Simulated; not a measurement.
# Rb4GeN2: one candidate of a structure search, part 2 of 4

The task: take a trial cell of Rb4GeN2 to zero force and stress.

DFT PBE, scalar-relativistic, plane waves, PAW. The steps go on from the part before.

## Step 4: Coarse relaxation, continued

The end of the coarse run is made exact in the group found at a tolerance of 0.06 Å and reduced to its primitive cell.

Input file input.yaml:

```yaml
crystal:
  lattice:
    - [1.6338781052, -10.3245855145, 0.0]
    - [1.6338781052, 10.3245855145, 0.0]
    - [0.0, 0.0, 10.253567412]
  atoms:
    - { symbol: Rb, position: [0.1466122063, 0.8533877937, 0.5] }
    - { symbol: Rb, position: [0.8533877937, 0.1466122063, 0.5] }
    - { symbol: Rb, position: [0.0, 0.0, 0.7932419477] }
    - { symbol: Rb, position: [0.0, 0.0, 0.2067580523] }
    - { symbol: Ge, position: [0.5, 0.5, 0.5] }
    - { symbol: "N", position: [0.2499999854, 0.7500000146, 0.0] }
    - { symbol: "N", position: [0.7500000146, 0.2499999854, 0.0] }
basis:
  ecutwfc: 420
kpoints:
  mp_grid: { grid: [6, 6, 2] }
hamiltonian:
  xc: pbe
scf:
  occupations: { method: gaussian, width: 0.1 }
  lower_state_search: "off"
output:
  forces: true
  stress: true
  eigenvalues: true
relax:
  adjacent_minimum: "off"
  f_tol: 0.04
  max_steps: 70
  cell: { stress_tol: 0.4 }
```

The run is started by

```sh
$ dft run input.yaml --threads 1 --pin off --max-ram 2560MiB --backend cpu --events-out ev --progress --plain --runs-dir out
```

The log of the run (excerpt; [...] marks lines left out):

```text
[...]
relax step   4: F+E_penalty+E_count = -18124.57756935 eV  Δ(F+E_penalty+E_count) = -5.213e-3 eV  max|allowed force component| = 2.451e-2 eV/Å  Δτ_max = 0.0000 Å  P = +0.078 GPa  Ω = 357.964 Å³  stress off target by 1.85e-1 GPa  SCF on the basis re-selected at this cell (its energy is not [...]
SCF converged after 8 iterations
Free energy (F): -18124.577569 eV
[...]
E sigma→0 (E₀):  -18124.560271 eV
[...]
    - { symbol: Rb, position: [1.2048216208286177e-20, -1.2048216208285466e-20, 0.7901184843714565] }
    - { symbol: Rb, position: [1.2048216208286334e-20, -1.2048216208285269e-20, 0.20988151562854349] }
    - { symbol: Ge, position: [0.49999999999999994, 0.49999999999999994, 0.49999999999999994] }
    - { symbol: N, position: [0.24999999997610883, 0.7500000000238911, 2.6727647100921956e-51] }
    - { symbol: N, position: [0.7500000000238911, 0.24999999997610883, -1.3363823550460978e-51] }
```

It took 94 s on 1 thread of Arm Neoverse V2, shared host; peak memory 0.64 GiB.

[end of part 2 of 4]
